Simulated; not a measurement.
**C3CrO3: relaxing the atoms and harmonic vibrations**

Aim: for C3CrO3, 2 runs in a chain (relaxing the atoms and harmonic vibrations).

Computed with an electronic-structure code (DFT unrestricted PBE0, Gaussian basis def2-SVP, unless a step's input says otherwise).

**1. The structure to begin with**

Bond lengths: Cr1–C2 2.151 Å, Cr1–C3 2.151 Å, Cr1–C4 2.151 Å, C2–O5 1.117 Å, C3–O6 1.117 Å, C4–O7 1.117 Å. Angles: Cr1–C2–O5 180.0°, C2–Cr1–C3 120.0°, C2–Cr1–C4 120.0°, C3–Cr1–C4 120.0°, Cr1–C3–O6 180.0°, Cr1–C4–O7 180.0°.

Coordinates:

```xyz
7

Cr    0.0020    0.0028   -0.0156
C     2.1529    0.0016   -0.0086
C    -1.0726    1.8662   -0.0109
C    -1.0746   -1.8594   -0.0269
O     3.2700    0.0009   -0.0050
O    -1.6307    2.8339   -0.0085
O    -1.6338   -2.8264   -0.0329
```

**2. Relaxing the atoms: C3CrO3, charge +1**

The input, input.yaml:

```yaml
relax:
  f_tol: 0.001
  max_steps: 200
crystal:
  periodic: [false, false, false]
  atoms:
    - { symbol: Cr, position_ang: [0.001963, 0.002803, -0.015592] }
    - { symbol: C, position_ang: [2.152946, 0.001578, -0.008562] }
    - { symbol: C, position_ang: [-1.072572, 1.866243, -0.010907] }
    - { symbol: C, position_ang: [-1.074609, -1.859404, -0.026933] }
    - { symbol: O, position_ang: [3.269986, 0.000939, -0.00495] }
    - { symbol: O, position_ang: [-1.630708, 2.833853, -0.008514] }
    - { symbol: O, position_ang: [-1.633797, -2.826393, -0.032852] }
magnetization:
  spin_polarized: true
  initial_magnetization: 5
total_charge: 1
basis:
  gaussian: { orbitals: def2-SVP }
hamiltonian:
  xc: pbe0
scf:
  lower_state_search: light
```

Started as:

```
$ dft run input.yaml --threads 16 --pin off --max-ram 40960MiB --backend cpu --events-out ev --progress --plain --runs-dir out
```

Standard output, cut to the lines that bear on the results:

```text
Warning: RAYON_NUM_THREADS=16 ignored (pool sized by the plan → 16); use --threads N
[...]
Functional definition: PBE0
[...]
1318 factors; integrals over basis functions are off by at most 1.6e-4 eV
[...]
mean field -37639.73711603 eV, -1383.2348258840 hartree, gradient 7.1e-6 eV, S^2 8.759455; 0 other end points of the search recorded, 0 dependent functions left out
[...]
reference -37639.73714279 eV, -1383.2348268674 hartree; 35, 30 occupied and 80, 85 virtual orbitals, 1318 factors
relax step   1: F+E_penalty+E_count = -37639.73711603 eV  Δ(F+E_penalty+E_count) = +0.000e0 eV  max|allowed force component| = 6.708e-1 eV/Å  Δτ_max = 0.0000 Å  (34 SCF iters, accepted)
[...]
relax step   3: F+E_penalty+E_count = -37639.74591355 eV  Δ(F+E_penalty+E_count) = -9.011e-4 eV  max|allowed force component| = 2.557e-2 eV/Å  Δτ_max = 0.0086 Å  (32 SCF iters, accepted)
[...]
relax step   4: F+E_penalty+E_count = -37639.74593862 eV  Δ(F+E_penalty+E_count) = -2.506e-5 eV  max|allowed force component| = 6.351e-5 eV/Å  Δτ_max = 0.0016 Å  (27 SCF iters, accepted)
1318 factors; integrals over basis functions are off by at most 1.6e-4 eV
mean field -37639.74593862 eV, -1383.2351501081 hartree, gradient 6.6e-5 eV, S^2 8.759135; 1 other end points of the search recorded, 0 dependent functions left out
[...]
reference -37639.74596555 eV, -1383.2351510977 hartree; 35, 30 occupied and 80, 85 virtual orbitals, 1318 factors
Total energy: -37639.74596555 eV, -1383.2351510977 hartree
Atom 0 at     0.001953     0.002804    -0.015515 Å, force    -0.000001     0.000005     0.000027 eV/Å
Atom 1 at     2.174762     0.001575    -0.008503 Å, force     0.000064    -0.000003    -0.000012 eV/Å
Atom 2 at    -1.083488     1.885083    -0.010872 Å, force    -0.000045     0.000054    -0.000012 eV/Å
Atom 3 at    -1.085561    -1.878248    -0.027057 Å, force    -0.000042    -0.000062    -0.000009 eV/Å
Atom 4 at     3.296500     0.000939    -0.004880 Å, force    -0.000005     0.000002     0.000003 eV/Å
Atom 5 at    -1.643909     2.856802    -0.008473 Å, force     0.000016    -0.000002     0.000003 eV/Å
Atom 6 at    -1.647048    -2.849336    -0.033011 Å, force     0.000014     0.000006     0.000001 eV/Å
Dipole moment:     0.000024     0.000001    -0.000019 e Å
```

It took 4.9 s on 16 threads of Arm Neoverse V2, shared host; peak memory 0.46 GiB.

Relaxation path:

```
step  E - E(step 1) (eV)  largest force component (eV/Å)
   1              0.0000                          0.6708
   2             -0.0079                          0.1294
   3             -0.0088                          0.0256
   4             -0.0088                          0.0001
```

Step 1 is the start.

Before: Bond lengths: Cr1–C2 2.151 Å, Cr1–C3 2.151 Å, Cr1–C4 2.151 Å, C2–O5 1.117 Å, C3–O6 1.117 Å, C4–O7 1.117 Å. Angles: Cr1–C2–O5 180.0°, C2–Cr1–C3 120.0°, C2–Cr1–C4 120.0°, C3–Cr1–C4 120.0°, Cr1–C3–O6 180.0°, Cr1–C4–O7 180.0°.

After: Bond lengths: Cr1–C2 2.173 Å, Cr1–C3 2.173 Å, Cr1–C4 2.173 Å, C2–O5 1.122 Å, C3–O6 1.122 Å, C4–O7 1.122 Å. Angles: Cr1–C2–O5 180.0°, C2–Cr1–C3 120.0°, C2–Cr1–C4 120.0°, C3–Cr1–C4 120.0°, Cr1–C3–O6 180.0°, Cr1–C4–O7 180.0°.

**3. Harmonic vibrations**

It takes the final geometry of step 2.

The input, input.yaml:

```yaml
crystal:
  periodic: [false, false, false]
  atoms:
    - { symbol: Cr, position_ang: [0.00195309, 0.00280375, -0.01551466] }
    - { symbol: C, position_ang: [2.17476161, 0.00157518, -0.00850285] }
    - { symbol: C, position_ang: [-1.08348827, 1.88508306, -0.01087208] }
    - { symbol: C, position_ang: [-1.08556138, -1.87824781, -0.02705681] }
    - { symbol: O, position_ang: [3.29650049, 0.00093858, -0.00488007] }
    - { symbol: O, position_ang: [-1.64390857, 2.85680243, -0.00847292] }
    - { symbol: O, position_ang: [-1.64704798, -2.84933618, -0.03301061] }
magnetization:
  spin_polarized: true
  initial_magnetization: 5
total_charge: 1
basis:
  gaussian: { orbitals: def2-SVP }
hamiltonian:
  xc: pbe0
scf:
  lower_state_search: light
phonons: {}
```

Started as:

```
$ dft run input.yaml --threads 16 --pin off --max-ram 40960MiB --backend cpu --events-out ev --progress --plain --runs-dir out
```

Standard output, cut to the lines that bear on the results:

```text
Warning: RAYON_NUM_THREADS=16 ignored (pool sized by the plan → 16); use --threads N
[...]
[... 1 set-up line as earlier in the session ...]
[...]
1318 factors; integrals over basis functions are off by at most 1.6e-4 eV
[...]
mean field -37639.74593862 eV, -1383.2351501082 hartree, gradient 7.7e-6 eV, S^2 8.759135; 0 other end points of the search recorded, 0 dependent functions left out
[...]
reference -37639.74596555 eV, -1383.2351510978 hartree; 35, 30 occupied and 80, 85 virtual orbitals, 1318 factors
[...]
1318 factors; integrals over basis functions are off by at most 1.6e-4 eV
mean field -37639.74591851 eV, -1383.2351493692 hartree, gradient 1.2e-6 eV, S^2 8.759135; 0 other end points of the search recorded, 0 dependent functions left out
[...]
reference -37639.74594544 eV, -1383.2351503588 hartree; 35, 30 occupied and 80, 85 virtual orbitals, 1318 factors
[...]
1318 factors; integrals over basis functions are off by at most 1.6e-4 eV
[...]
mean field -37639.74593202 eV, -1383.2351498655 hartree, gradient 1.7e-6 eV, S^2 8.759135; 0 other end points of the search recorded, 0 dependent functions left out
[...]
reference -37639.74595895 eV, -1383.2351508551 hartree; 35, 30 occupied and 80, 85 virtual orbitals, 1318 factors
[...]
1318 factors; integrals over basis functions are off by at most 1.5e-4 eV
mean field -37639.74582489 eV, -1383.2351459285 hartree, gradient 1.8e-6 eV, S^2 8.759147; 0 other end points of the search recorded, 0 dependent functions left out
[...]
reference -37639.74585181 eV, -1383.2351469180 hartree; 35, 30 occupied and 80, 85 virtual orbitals, 1318 factors
[...]
1318 factors; integrals over basis functions are off by at most 1.6e-4 eV
mean field -37639.74582520 eV, -1383.2351459401 hartree, gradient 1.7e-6 eV, S^2 8.759123; 0 other end points of the search recorded, 0 dependent functions left out
[...]
reference -37639.74585214 eV, -1383.2351469300 hartree; 35, 30 occupied and 80, 85 virtual orbitals, 1318 factors
[...]
1318 factors; integrals over basis functions are off by at most 1.6e-4 eV
```

**4. More of the same log: c3s-vib**

Output, continued, cut to the lines that bear on the results:

```text
mean field -37639.74561687 eV, -1383.2351382842 hartree, gradient 2.5e-6 eV, S^2 8.759156; 0 other end points of the search recorded, 0 dependent functions left out
[...]
reference -37639.74564380 eV, -1383.2351392736 hartree; 35, 30 occupied and 80, 85 virtual orbitals, 1318 factors
[...]
1318 factors; integrals over basis functions are off by at most 1.6e-4 eV
mean field -37639.74561445 eV, -1383.2351381951 hartree, gradient 2.6e-6 eV, S^2 8.759114; 0 other end points of the search recorded, 0 dependent functions left out
[...]
reference -37639.74564139 eV, -1383.2351391850 hartree; 35, 30 occupied and 80, 85 virtual orbitals, 1318 factors
[...]
1318 factors; integrals over basis functions are off by at most 1.6e-4 eV
mean field -37639.74593195 eV, -1383.2351498631 hartree, gradient 1.6e-6 eV, S^2 8.759135; 0 other end points of the search recorded, 0 dependent functions left out
[...]
reference -37639.74596293 eV, -1383.2351510015 hartree; 35, 30 occupied and 80, 85 virtual orbitals, 1318 factors
Total energy: -37639.74596555 eV, -1383.2351510978 hartree
Atom 0 at     0.001953     0.002804    -0.015515 Å, force    -0.000002     0.000005     0.000027 eV/Å
Atom 1 at     2.174762     0.001575    -0.008503 Å, force     0.000076    -0.000003    -0.000011 eV/Å
Atom 2 at    -1.083488     1.885083    -0.010872 Å, force    -0.000051     0.000064    -0.000012 eV/Å
Atom 3 at    -1.085561    -1.878248    -0.027057 Å, force    -0.000048    -0.000071    -0.000009 eV/Å
Atom 4 at     3.296500     0.000939    -0.004880 Å, force    -0.000012     0.000002     0.000002 eV/Å
Atom 5 at    -1.643909     2.856802    -0.008473 Å, force     0.000020    -0.000008     0.000003 eV/Å
Atom 6 at    -1.647048    -2.849336    -0.033011 Å, force     0.000017     0.000012     0.000001 eV/Å
Dipole moment:     0.000024     0.000001    -0.000019 e Å
Vibrations: 39.52 39.67 47.07 227.34 236.80 237.09 243.65 270.98 271.05 284.91 298.38 298.54 2304.28 2304.35 2329.54 cm⁻¹, zero-point energy 0.584781 eV
```

Run time: 27 s. Hardware: 16 threads of Arm Neoverse V2, shared host; peak memory 0.46 GiB.

Harmonic frequencies from the force constants, with rigid motions projected out (i: imaginary):

```
mode  cm⁻¹
   1    40
   2    40
   3    47
   4   227
   5   237
   6   237
   7   244
   8   271
   9   271
  10   285
  11   298
  12   299
  13  2305
  14  2305
  15  2330
```

**5. Results**

```
step  energy above the lowest (eV)  charge  2S+1 typed  ⟨S²⟩  dipole (D)   time
   2                         0.000       1           6  8.76         n/a  4.9 s
   3                         0.000       1           6  8.76         n/a   27 s
```

| quantity | value |
| --- | --- |
| harmonic frequencies (step 3) | 40 to 2330 cm⁻¹ |
| zero-point energy (step 3) | 0.585 eV |

**Reading.** In step 3 all modes are real: a minimum.
